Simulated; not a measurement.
# Be: a trial structure relaxed, part 3 of 4

Where does this trial cell of Be go when cell and atoms are let free?

DFT PBE, scalar-relativistic, plane waves, PAW. The steps go on from the part before.

## 5. Full relaxation

The end of the coarse run is the new start.

Contents of input.yaml:

```yaml
crystal:
  lattice:
    - [2.0180939546, 0.0, 0.0]
    - [0.0, 2.0180939546, 0.0]
    - [0.0, 0.0, 31.420702918]
  atoms:
    - { symbol: Be, position: [0.5, 0.5, 0.3518732389] }
    - { symbol: Be, position: [0.5, 0.5, 0.1891713088] }
    - { symbol: Be, position: [0.5, 0.5, 0.2705222738] }
  periodic: [true, true, false]
basis:
  ecutwfc: 420
kpoints:
  mp_grid: { grid: [22, 22, 1] }
hamiltonian:
  xc: pbe
scf:
  occupations: { method: gaussian, width: 0.1 }
output:
  forces: true
  stress: true
  eigenvalues: true
relax:
  adjacent_minimum: "off"
  f_tol: 0.01
  max_steps: 80
  cell: { stress_2d_tol: 0.02 }
```

Started as:

```bash
dft run input.yaml --threads 1 --pin off --max-ram 2560MiB --backend cpu --events-out ev --progress --plain --runs-dir out
```

Log:

```text
Warning: crystal.periodic: the lattice vector that does not repeat stood 0.000° off the slab's normal, 31.421 Å along it as the deck builds it. The run solves the slab on a vector along the normal, 34.024 Å long, with every atom where it was (on the deck's vector they left 26.31 Å outside them, and the widest stretch free of ions among them is 2.56 Å). A fractional position that the run reports is one of the run's cell, which starts as this one, and not of the deck's: it goes into a deck with that cell's vectors. The slab on that cell runs as it stands in a deck that lists each atom with its symbol and moment, types crystal.periodic and leaves out crystal.checkpoint, crystal.saddle_side, crystal.structure_sha256, crystal.space_group, crystal.setting, crystal.reduce_to_primitive, crystal.supercell, crystal.defects and each atom's wyckoff. Where those keys changed the vectors of the plane, lay the indices of each lattice_plane and lattice_line anew on these rows. Along the normal they count this vector already. An outside_sphere can name other atoms there (type this run's as sites). In the order of the run's atom list the slab is: crystal.lattice: [[2.0180939546, 0.0, 0.0], [0.0, 2.0180939546, 0.0], [0.0, 0.0, 34.0244180197146]]; position: [0.5, 0.5, 0.32494617535750814]; position: [0.5, 0.5, 0.17469499378270031]; position: [0.5, 0.5, 0.24982058452393047];
Warning: RAYON_NUM_THREADS=1 ignored (pool sized by the plan → 1); use --threads N
crystal.periodic: the lattice vector that does not repeat stood 0.000° off the slab's normal, 31.421 Å along it as the deck builds it. The run solves the slab on a vector along the normal, 34.024 Å long, with every atom where it was (on the deck's vector they left 26.31 Å outside them, and the widest stretch free of ions among them is 2.56 Å). A fractional position that the run reports is one of the run's cell, which starts as this one, and not of the deck's: it goes into a deck with that cell's vectors. The slab on that cell runs as it stands in a deck that lists each atom with its symbol and moment, types crystal.periodic and leaves out crystal.checkpoint, crystal.saddle_side, crystal.structure_sha256, crystal.space_group, crystal.setting, crystal.reduce_to_primitive, crystal.supercell, crystal.defects and each atom's wyckoff. Where those keys changed the vectors of the plane, lay the indices of each lattice_plane and lattice_line anew on these rows. Along the normal they count this vector already. An outside_sphere can name other atoms there (type this run's as sites). In the order of the run's atom list the slab is: crystal.lattice: [[2.0180939546, 0.0, 0.0], [0.0, 2.0180939546, 0.0], [0.0, 0.0, 34.0244180197146]]; position: [0.5, 0.5, 0.32494617535750814]; position: [0.5, 0.5, 0.17469499378270031]; position: [0.5, 0.5, 0.24982058452393047];
Engine: dft, x86_64-unknown-linux-gnu
Pseudopotentials: kind: paw
Pseudopotential: Be, paw, valence charge 2, recommended cutoff 420 eV (normal), Be.paw
Functional definition: PBE
  parameter kappa = 0.804
  parameter beta = 0.06672455060314922
  exchange = pbe_x(kappa = kappa, mu = beta*pi^2/3)
  correlation = pbe_c(beta = beta)
Crystal: 3 atoms, lattice volume = 138.571 Å³
Basis set: ecut = 420 eV, 2765 PW (Γ), exchange–correlation on 30×30×480 points (8 copies of the dense FFT grid, shifted against one another)
Bands: 7, of which v1, the nominal top of the filled ones, is band 3 counted from 1 (2 counted from 0)
Symmetry: 16 space group operations
Space group: P4/mmm (ITA 123), of the structure as read, at distance tolerance 5.2e-5 Å
k-points: 78 of 484
Non-local potential: Be, projectors of the file, l = 0: 2, l = 1: 2, l = 2: 1
PAW form: soft (Blöchl's): semilocal exchange-correlation on the pseudo side does not see the compensation charge
PAW one-centre angular grid: Be, 110 points (default); XC on 64 Gauss nodes
Initial density: superposition of atomic densities (neutral atoms: chi_scale 0, normalization atom), corrected by the library's trained network
Initial wavefunctions: pseudopotential atomic-orbital guess
Functional: x = pbe(κ = 0.804, μ = 0.2195149727645171), c = pbe(β = 0.06672455060314922)
SCF iter   1: F=—  HF=-275.348619 eV  |F-HF|=—  |Δ(HF+E_count)|=         —  Δρ=2.92e-3  dr2=1.06e-1  ethr=1.77e-3  ⟨swp⟩=11.7  Hψ=8997  notcnv=0
preconditioner: auto → LDOS  [metal: Δε(μ)=0.042 eV  Ē_g=7.279 eV  σ=0.100 eV  W_gap=0.23  n_scr=16 (ndim 8)  ℏωp=7.7 eV  f_vac=0.696  D(μ)=1.02/eV (n_scr^D=12)  β→1.0]
SCF iter   2: F=—  HF=-275.330154 eV  |F-HF|=—  |Δ(HF+E_count)|=   1.85e-2  Δρ=1.57e-3  dr2=7.28e-3  ethr=1.77e-3  ⟨swp⟩=2.1  Hψ=1396  notcnv=0  defer=9
SCF iter   3: F=—  HF=-275.332383 eV  |F-HF|=—  |Δ(HF+E_count)|=   2.23e-3  Δρ=3.88e-4  dr2=3.33e-3  ethr=1.21e-4  ⟨swp⟩=2.6  Hψ=995  notcnv=0  defer=8
SCF iter   4: F=—  HF=-275.332016 eV  |F-HF|=—  |Δ(HF+E_count)|=   3.67e-4  Δρ=7.34e-5  dr2=8.55e-6  ethr=5.55e-5  ⟨swp⟩=1.7  Hψ=708  notcnv=0  defer=9
SCF iter   5: F=—  HF=-275.332197 eV  |F-HF|=—  |Δ(HF+E_count)|=   1.81e-4  Δρ=1.70e-5  dr2=6.61e-7  ethr=1.43e-7  ⟨swp⟩=3.1  Hψ=1099  notcnv=0  defer=9
iter 6 did not close the SCF: its close was put off until two iterations running show no level that it waits for move by more than its bar (scf_convergence_deferred on its scf_iter line)
SCF iter   6: F=-275.332198 eV  HF=-275.332198 eV  |F-HF|=7.13e-9  |Δ(HF+E_count)|=   5.93e-7  Δρ=1.98e-6  dr2=2.65e-8  ethr=1.67e-9  ⟨swp⟩=11.1  Hψ=4387  notcnv=0
iter 7 did not close the SCF: its close was put off until two iterations running show no level that it waits for move by more than its bar (scf_convergence_deferred on its scf_iter line)
SCF iter   7: F=-275.332198 eV  HF=-275.332198 eV  |F-HF|=1.51e-9  |Δ(HF+E_count)|=   1.17e-8  Δρ=3.53e-7  dr2=3.67e-10  ethr=4.42e-10  ⟨swp⟩=3.1  Hψ=2066  notcnv=0
SCF iter   8: F=-275.332198 eV  HF=-275.332198 eV  |F-HF|=2.34e-11  |Δ(HF+E_count)|=   1.53e-9  Δρ=7.95e-8  dr2=6.42e-11  ethr=6.11e-12  ⟨swp⟩=1.5  Hψ=1676  notcnv=0
SCF 1 converged in 8 iterations: F = -275.332198 eV  dr2 = 6.42e-11
relax step   1: F+E_penalty+E_count = -275.33219768 eV  Δ(F+E_penalty+E_count) = +0.000e0 eV  max|allowed force component| = 3.078e-2 eV/Å  Δτ_max = 0.0000 Å  P = -0.331 N/m  Ω = 138.571 Å³  fix = [c, alpha, beta]  reactions: c +0.000 N/m  (8 SCF iters, dr2 threshold 1.00e-7 eV, accepted)
Crystal: 3 atoms, lattice volume = 138.378 Å³
Initial density: handed on by an earlier stage of this run
Initial wavefunctions: those handed on with the density
iter 1 solved again at ethr=1.88e-4 eV; its pass at ethr=3.10e-3 eV (dr2=1.13e-2 eV) is discarded
SCF iter   1: F=—  HF=-275.335469 eV  |F-HF|=—  |Δ(HF+E_count)|=         —  Δρ=1.77e-3  dr2=1.17e-2  ethr=1.88e-4  ⟨swp⟩=1.9  Hψ=7607  notcnv=0
preconditioner: auto → LDOS  [metal: Δε(μ)=0.011 eV  Ē_g=7.336 eV  σ=0.100 eV  W_gap=0.06  n_scr=16 (ndim 8)  ℏωp=7.7 eV  f_vac=0.696  D(μ)=0.75/eV (n_scr^D=10)  β→1.0]
SCF iter   2: F=—  HF=-275.333872 eV  |F-HF|=—  |Δ(HF+E_count)|=   1.60e-3  Δρ=8.08e-4  dr2=3.69e-3  ethr=1.88e-4  ⟨swp⟩=2.4  Hψ=865  notcnv=0
SCF iter   3: F=—  HF=-275.333335 eV  |F-HF|=—  |Δ(HF+E_count)|=   5.37e-4  Δρ=1.04e-4  dr2=1.70e-5  ethr=6.15e-5  ⟨swp⟩=2.4  Hψ=798  notcnv=0
SCF iter   4: F=—  HF=-275.333529 eV  |F-HF|=—  |Δ(HF+E_count)|=   1.94e-4  Δρ=1.55e-5  dr2=1.82e-6  ethr=2.84e-7  ⟨swp⟩=3.2  Hψ=1002  notcnv=0
iter 5 did not close the SCF: its close was put off until two iterations running show no level that it waits for move by more than its bar (scf_convergence_deferred on its scf_iter line)
SCF iter   5: F=-275.333529 eV  HF=-275.333529 eV  |F-HF|=7.34e-8  |Δ(HF+E_count)|=   3.48e-8  Δρ=3.67e-6  dr2=2.05e-8  ethr=2.00e-9  ⟨swp⟩=8.1  Hψ=4365  notcnv=0
iter 6 did not close the SCF: its close was put off until two iterations running show no level that it waits for move by more than its bar (scf_convergence_deferred on its scf_iter line)
SCF iter   6: F=-275.333529 eV  HF=-275.333529 eV  |F-HF|=1.56e-9  |Δ(HF+E_count)|=   7.54e-8  Δρ=4.45e-7  dr2=6.05e-10  ethr=3.42e-10  ⟨swp⟩=3.1  Hψ=2129  notcnv=0
SCF iter   7: F=-275.333529 eV  HF=-275.333529 eV  |F-HF|=2.53e-10  |Δ(HF+E_count)|=   1.59e-9  Δρ=4.27e-8  dr2=1.81e-12  ethr=1.01e-11  ⟨swp⟩=1.7  Hψ=1719  notcnv=0
SCF 2 converged in 7 iterations: F = -275.333529 eV  dr2 = 1.81e-12
relax step   2: F+E_penalty+E_count = -275.33352924 eV  Δ(F+E_penalty+E_count) = -1.332e-3 eV  max|allowed force component| = 4.905e-3 eV/Å  Δτ_max = 0.0419 Å  P = -0.098 N/m  Ω = 138.378 Å³  energy of the carried Pulay correction = +6.967e-6 eV  fix = [c, alpha, beta]  reactions: c +0.000 N/m  (7 SCF iters, dr2 threshold 1.20e-7 eV, accepted)
Crystal: 3 atoms, lattice volume = 138.346 Å³
iter 1 solved again at ethr=3.58e-6 eV; its pass at ethr=3.10e-3 eV (dr2=2.15e-4 eV) is discarded
SCF iter   1: F=—  HF=-275.333408 eV  |F-HF|=—  |Δ(HF+E_count)|=         —  Δρ=2.31e-4  dr2=1.97e-4  ethr=3.58e-6  ⟨swp⟩=3.7  Hψ=7103  notcnv=0
preconditioner: auto → LDOS  [metal: Δε(μ)=0.022 eV  Ē_g=7.349 eV  σ=0.100 eV  W_gap=0.12  n_scr=16 (ndim 8)  ℏωp=7.7 eV  f_vac=0.704  D(μ)=0.79/eV (n_scr^D=10)  β→1.0]
SCF iter   2: F=—  HF=-275.333375 eV  |F-HF|=—  |Δ(HF+E_count)|=   3.34e-5  Δρ=1.02e-4  dr2=5.53e-5  ethr=3.28e-6  ⟨swp⟩=2.4  Hψ=799  notcnv=0
SCF iter   3: F=—  HF=-275.333559 eV  |F-HF|=—  |Δ(HF+E_count)|=   1.84e-4  Δρ=1.40e-5  dr2=2.84e-7  ethr=9.22e-7  ⟨swp⟩=2.4  Hψ=808  notcnv=0
SCF iter   4: F=—  HF=-275.333560 eV  |F-HF|=—  |Δ(HF+E_count)|=   8.98e-7  Δρ=1.85e-6  dr2=2.58e-8  ethr=4.73e-9  ⟨swp⟩=3.0  Hψ=1028  notcnv=0
iter 5 did not close the SCF: its close was put off until two iterations running show no level that it waits for move by more than its bar (scf_convergence_deferred on its scf_iter line)
SCF iter   5: F=-275.333560 eV  HF=-275.333560 eV  |F-HF|=2.38e-9  |Δ(HF+E_count)|=   1.06e-8  Δρ=4.02e-7  dr2=3.07e-10  ethr=1.76e-10  ⟨swp⟩=8.6  Hψ=3488  notcnv=0
SCF iter   6: F=-275.333560 eV  HF=-275.333560 eV  |F-HF|=1.70e-10  |Δ(HF+E_count)|=   2.26e-9  Δρ=4.57e-8  dr2=4.20e-12  ethr=5.11e-12  ⟨swp⟩=2.3  Hψ=1926  notcnv=0
SCF 3 converged in 6 iterations: F = -275.333560 eV  dr2 = 4.20e-12
relax step   3: F+E_penalty+E_count = -275.33355985 eV  Δ(F+E_penalty+E_count) = -3.061e-5 eV  max|allowed force component| = 4.953e-4 eV/Å  Δτ_max = 0.0055 Å  P = -0.090 N/m  Ω = 138.346 Å³  energy of the carried Pulay correction = +8.105e-6 eV  fix = [c, alpha, beta]  reactions: c +0.000 N/m  (6 SCF iters, dr2 threshold 1.06e-8 eV, accepted)
Crystal: 3 atoms, lattice volume = 138.178 Å³
iter 1 solved again at ethr=2.90e-7 eV; its pass at ethr=3.10e-3 eV (dr2=1.74e-5 eV) is discarded
SCF iter   1: F=—  HF=-275.333388 eV  |F-HF|=—  |Δ(HF+E_count)|=         —  Δρ=6.50e-5  dr2=1.67e-5  ethr=2.90e-7  ⟨swp⟩=2.6  Hψ=6808  notcnv=0
preconditioner: auto → LDOS  [metal: Δε(μ)=0.020 eV  Ē_g=7.356 eV  σ=0.100 eV  W_gap=0.11  n_scr=16 (ndim 8)  ℏωp=7.7 eV  f_vac=0.703  D(μ)=0.78/eV (n_scr^D=10)  β→1.0]
SCF iter   2: F=—  HF=-275.333568 eV  |F-HF|=—  |Δ(HF+E_count)|=   1.80e-4  Δρ=1.80e-5  dr2=5.43e-7  ethr=2.78e-7  ⟨swp⟩=2.1  Hψ=711  notcnv=0
SCF iter   3: F=—  HF=-275.333570 eV  |F-HF|=—  |Δ(HF+E_count)|=   1.89e-6  Δρ=3.67e-6  dr2=1.46e-7  ethr=9.06e-9  ⟨swp⟩=2.7  Hψ=921  notcnv=0
SCF iter   4: F=—  HF=-275.333570 eV  |F-HF|=—  |Δ(HF+E_count)|=   6.48e-8  Δρ=9.13e-7  dr2=9.78e-9  ethr=2.44e-9  ⟨swp⟩=1.6  Hψ=637  notcnv=0
SCF iter   5: F=-275.333570 eV  HF=-275.333570 eV  |F-HF|=3.42e-10  |Δ(HF+E_count)|=   1.62e-8  Δρ=1.85e-7  dr2=2.14e-10  ethr=1.47e-10  ⟨swp⟩=6.9  Hψ=2853  notcnv=0
SCF 4 converged in 5 iterations: F = -275.333570 eV  dr2 = 2.14e-10
relax step   4: F+E_penalty+E_count = -275.33357001 eV  Δ(F+E_penalty+E_count) = -1.016e-5 eV  max|allowed force component| = 4.620e-4 eV/Å  Δτ_max = 0.0005 Å  P = +0.060 N/m  Ω = 138.178 Å³  energy of the carried Pulay correction = +1.420e-5 eV  fix = [c, alpha, beta]  reactions: c +0.000 N/m  (5 SCF iters, dr2 threshold 8.83e-9 eV, accepted)
Crystal: 3 atoms, lattice volume = 138.245 Å³
iter 1 solved again at ethr=9.02e-8 eV; its pass at ethr=3.10e-3 eV (dr2=5.41e-6 eV) is discarded
SCF iter   1: F=—  HF=-275.333385 eV  |F-HF|=—  |Δ(HF+E_count)|=         —  Δρ=3.36e-5  dr2=5.13e-6  ethr=9.02e-8  ⟨swp⟩=3.2  Hψ=6976  notcnv=0
preconditioner: auto → LDOS  [metal: Δε(μ)=0.022 eV  Ē_g=7.351 eV  σ=0.100 eV  W_gap=0.12  n_scr=16 (ndim 8)  ℏωp=7.7 eV  f_vac=0.703  D(μ)=0.79/eV (n_scr^D=10)  β→1.0]
SCF iter   2: F=—  HF=-275.333571 eV  |F-HF|=—  |Δ(HF+E_count)|=   1.85e-4  Δρ=1.27e-5  dr2=5.40e-7  ethr=8.54e-8  ⟨swp⟩=2.4  Hψ=729  notcnv=0
SCF iter   3: F=—  HF=-275.333572 eV  |F-HF|=—  |Δ(HF+E_count)|=   9.01e-7  Δρ=1.96e-6  dr2=2.79e-8  ethr=8.99e-9  ⟨swp⟩=2.5  Hψ=816  notcnv=0
SCF iter   4: F=-275.333572 eV  HF=-275.333572 eV  |F-HF|=1.26e-9  |Δ(HF+E_count)|=   5.44e-8  Δρ=3.95e-7  dr2=1.04e-9  ethr=6.68e-11  ⟨swp⟩=8.1  Hψ=3213  notcnv=0
SCF 5 converged in 4 iterations: F = -275.333572 eV  dr2 = 1.04e-9
relax step   5: F+E_penalty+E_count = -275.33357176 eV  Δ(F+E_penalty+E_count) = -1.749e-6 eV  max|allowed force component| = 1.135e-4 eV/Å  Δτ_max = 0.0006 Å  P = +0.002 N/m  Ω = 138.245 Å³  energy of the carried Pulay correction = +1.178e-5 eV  fix = [c, alpha, beta]  reactions: c +0.000 N/m  (4 SCF iters, dr2 threshold 4.01e-9 eV, accepted)
Initial wavefunctions: pseudopotential atomic-orbital guess (no wavefunctions were taken with the density)
iter 1 solved again at ethr=7.22e-6 eV; its pass at ethr=3.10e-3 eV (dr2=4.33e-4 eV) is discarded
SCF iter   1: F=—  HF=-275.333372 eV  |F-HF|=—  |Δ(HF+E_count)|=         —  Δρ=1.50e-6  dr2=3.02e-9  ethr=7.22e-6  ⟨swp⟩=3.5  Hψ=10695  notcnv=0
eigensolver tolerance schedule: the retry pair's looser diagonalisation over-reported the residual by 143157.21 of it (diagonalisation noise at an unbounded share of the residual, at the tolerance the schedule requests for it); recorded, not acted on — ethr = c·dr2/N_el stays at c = 1.0e-1
preconditioner: auto → LDOS  [metal: Δε(μ)=0.022 eV  Ē_g=7.352 eV  σ=0.100 eV  W_gap=0.12  n_scr=16 (ndim 8)  ℏωp=7.7 eV  f_vac=0.703  D(μ)=0.79/eV (n_scr^D=10)  β→1.0]
SCF iter   2: F=—  HF=-275.333560 eV  |F-HF|=—  |Δ(HF+E_count)|=   1.88e-4  Δρ=1.47e-6  dr2=2.84e-9  ethr=5.04e-11  ⟨swp⟩=5.6  Hψ=1630  notcnv=0
SCF iter   3: F=—  HF=-275.333560 eV  |F-HF|=—  |Δ(HF+E_count)|=   2.59e-9  Δρ=7.28e-7  dr2=5.09e-10  ethr=4.73e-11  ⟨swp⟩=1.3  Hψ=588  notcnv=0
SCF iter   4: F=—  HF=-275.333560 eV  |F-HF|=—  |Δ(HF+E_count)|=  8.31e-10  Δρ=1.18e-7  dr2=1.16e-11  ethr=8.48e-12  ⟨swp⟩=2.1  Hψ=794  notcnv=0
SCF iter   5: F=-275.333560 eV  HF=-275.333560 eV  |F-HF|=5.57e-12  |Δ(HF+E_count)|=  1.02e-10  Δρ=3.59e-8  dr2=8.15e-13  ethr=1.00e-12  ⟨swp⟩=10.4  Hψ=4088  notcnv=0
SCF 6 converged in 5 iterations: F = -275.333560 eV  dr2 = 8.15e-13
relax step   6: F+E_penalty+E_count = -275.33355992 eV  Δ(F+E_penalty+E_count) = +1.184e-5 eV  max|allowed force component| = 1.113e-4 eV/Å  Δτ_max = 0.0000 Å  P = +0.002 N/m  Ω = 138.245 Å³  fix = [c, alpha, beta]  reactions: c +0.000 N/m  stress off target by 1.70e-3 N/m on what of the cell is left free  SCF on the basis re-selected at this cell (its energy is not comparable with the rows above)  (5 SCF iters)
basis re-selected at this cell: Δ(F+E_penalty+E_count) = +1.184e-5 eV, ΔP = -0.000 N/m vs the last step (what re-selecting the basis moved, of the pressure what is left beyond the Pulay correction that the steps carried, after the strain that the cell walked since its last selection, with what the two solves' SCF thresholds leave and, on support functions, any second-order correction that the steps lacked; it is no measure of the basis error at this ecutwfc). This SCF's stress stands 1.70e-3 N/m from its target on what of the cell is left free (relax.cell.stress_2d_tol is 2.00e-2 N/m) and its largest allowed force component is 1.11e-4 eV/Å (relax.f_tol is 1.00e-2 eV/Å): within both
SCF converged after 5 iterations
Free energy (F): -275.333560 eV
Harris-Foulkes:  -275.333560 eV  (|F-HF|=5.57e-12)
Internal energy: -275.329635 eV  (E = F + TS)
E sigma→0 (E₀):  -275.331597 eV
Entropy (-TS):   -0.003925 eV (-1.308 meV/atom)
Fermi energy:    -4.493265 eV
--- Per-component energies (eV) ---
  E_band       = -49.096882
  E_kinetic    = 55.655687
  E_local      = -4802.536479  (includes V_loc(G=0)·N_el)
  E_nonlocal   = 15.191900
  E_hartree    = 2372.318915
  E_xc         = -55.685809
  E_vxc        = -57.572818  (∫ρ·V_xc dr)
  E_paw        = -178.879717  (= ΣΔE_a)
  E_vpaw       = -4.473020  (= ΣTr[D̂ρ^β])
  E_aug_tail   = -0.000002  (compensation charges beyond the density's cutoff)
  E_ewald      = 2318.605870
  E_smearing   = -0.003925  (= −TS)
  E_closure    = 0.000000  (closes the sum)
  Σ components = -275.333560   (vs F -275.333560, Δ=0.00e0)
--- Forces (eV/Å), atoms counted from 1 ---
  atom   1  Be     0.00000000     0.00000000     0.00011132
  atom   2  Be     0.00000000     0.00000000    -0.00011132
  atom   3  Be     0.00000000     0.00000000     0.00000000
  max |Σ_I F_I| component: 4.54e-28 eV/Å
--- 2D stress c σ (N/m, compression-positive) ---
        0.001703       0.000000       0.000000
        0.000000       0.001703       0.000000
        0.000000       0.000000       0.000000
  P = ½ c Tr σ = 0.0017 N/m
--- Band table (eV; the first three rows and the last of 78) ---
  k-point 0: bands = ["-13.3988", "-12.1829", "-10.1882", "-8.0082", "-4.8921", "-1.7211", "-0.3007"]
  k-point 1: bands = ["-13.3408", "-12.1252", "-10.1377", "-7.9381", "-4.8286", "-1.6568", "-0.2260"]
  k-point 2: bands = ["-13.1671", "-11.9525", "-9.9869", "-7.7280", "-4.6383", "-1.4652", "-0.0024"]
  k-point 77: bands = ["-1.6812", "-1.6812", "-0.8745", "-0.8745", "-0.1616", "-0.1616", "4.5653"]
--- Relaxed structure (5 steps of the walk, 5 accepted, 1 SCFs on fresh bases) ---
  F+E_penalty+E_count = -275.33355992 eV   max|allowed force component| = 1.113e-4 eV/Å   (the final SCF, on the basis selected at the relaxed cell)
  cell:  # Å, volume = 138.2447 Å³
    - [2.01571362735048, 1.8777195139396013e-35, 0.0]
    - [1.8777195139396013e-35, 2.01571362735048, 0.0]
    - [0.0, 0.0, 34.0244180197146]
  atoms:
    - { symbol: Be, position: [0.5, 0.5, 0.3260179831463499] }
    - { symbol: Be, position: [0.5, 0.5, 0.17362318596307613] }
    - { symbol: Be, position: [0.5, 0.5, 0.24982058455471298] }
```

Run time: 45 s. Hardware: 1 thread of Intel Xeon at 2.70GHz, shared host; peak memory 0.45 GiB.

The steps of the relaxation:

```
step  energy from step 1 (eV/cell)  largest force component (eV/Å)  area (Å²)
   1                        0.0000                          0.0308      4.073
   2                       -0.0013                          0.0049      4.067
   3                       -0.0014                          0.0005      4.066
   4                       -0.0014                          0.0005      4.061
   5                       -0.0014                          0.0001      4.063
   6                       -0.0014                          0.0001      4.063
```

Step 1 is the start. The plane-wave basis is chosen anew at step 6, where the geometry repeats and the energy can jump. The program itself set the box along c to 34.0 Å, to cut off the images.

```
                                                 before            after
                                 a (Å)            2.018            2.016
                                 b (Å)            2.018            2.016
                                 γ (°)             90.0             90.0
                        area (Å²/atom)             1.36             1.35
thickness between outermost nuclei (Å)             5.11             5.19
                 shortest distance (Å)            2.018            2.016
                           layer group  p4/mmm (No. 61)  p4/mmm (No. 61)
```

## 6. Variant: symmetry.detect false, dr2_threshold 1.0e-11

Contents of input.yaml:

```yaml
crystal:
  lattice:
    - [2.0157136274, 0.0, 0.0]
    - [0.0, 2.0157136274, 0.0]
    - [0.0, 0.0, 34.0244180197]
  atoms:
    - { symbol: Be, position: [0.5, 0.5, 0.3260179831] }
    - { symbol: Be, position: [0.5, 0.5, 0.173623186] }
    - { symbol: Be, position: [0.5, 0.5, 0.2498205846] }
  periodic: [true, true, false]
  symmetry: { detect: false }
basis:
  ecutwfc: 420
kpoints:
  mp_grid: { grid: [22, 22, 1] }
hamiltonian:
  xc: pbe
scf:
  occupations: { method: gaussian, width: 0.1 }
  convergence: { dr2_threshold: 1.0e-11 }
output:
  forces: true
  eigenvalues: true
  stress: true
```

Started as:

```bash
dft run input.yaml --threads 1 --pin off --max-ram 2560MiB --backend cpu --events-out ev --progress --plain --runs-dir out
```

Log, cut to the lines that bear on the results:

```text
Warning: RAYON_NUM_THREADS=1 ignored (pool sized by the plan → 1); use --threads N
[...]
[... 3 set-up lines as earlier in the session ...]
[...]
Crystal: 3 atoms, lattice volume = 138.245 Å³
Basis set: ecut = 420 eV, 2765 PW (Γ), exchange–correlation on 30×30×480 points (8 copies of the dense FFT grid, shifted against one another)
[...]
  atom   1  Be    -0.00000000    -0.00000000     0.00011175
  atom   2  Be     0.00000000     0.00000000    -0.00010921
  atom   3  Be     0.00000000     0.00000000    -0.00000156
[...]
--- 2D stress c σ (N/m, compression-positive) ---
        0.001698       0.000000       0.000000
        0.000000       0.001698       0.000000
        0.000000       0.000000       0.000000
  P = ½ c Tr σ = 0.0017 N/m
--- Band table (eV; the first three rows and the last of 244) ---
  k-point 0: bands = ["-13.3988", "-12.1829", "-10.1882", "-8.0082", "-4.8921", "-1.7211", "-0.3006"]
[...]
```

Wall time 35 s (1 thread of Intel Xeon at 2.70GHz, shared host); peak memory 0.7 GiB.

```
    run     ending  energy change  gap (eV)  force (eV/Å)  cycles  time
 step 5  converged              0      0.00          0.00       -  45 s
variant  converged   0.0 meV/atom      0.00          0.00      10  35 s
```

Same state: the changed use of symmetry and convergence setting leaves the energy within 0.5 meV/atom.

(Continued in part 4 of 4.)
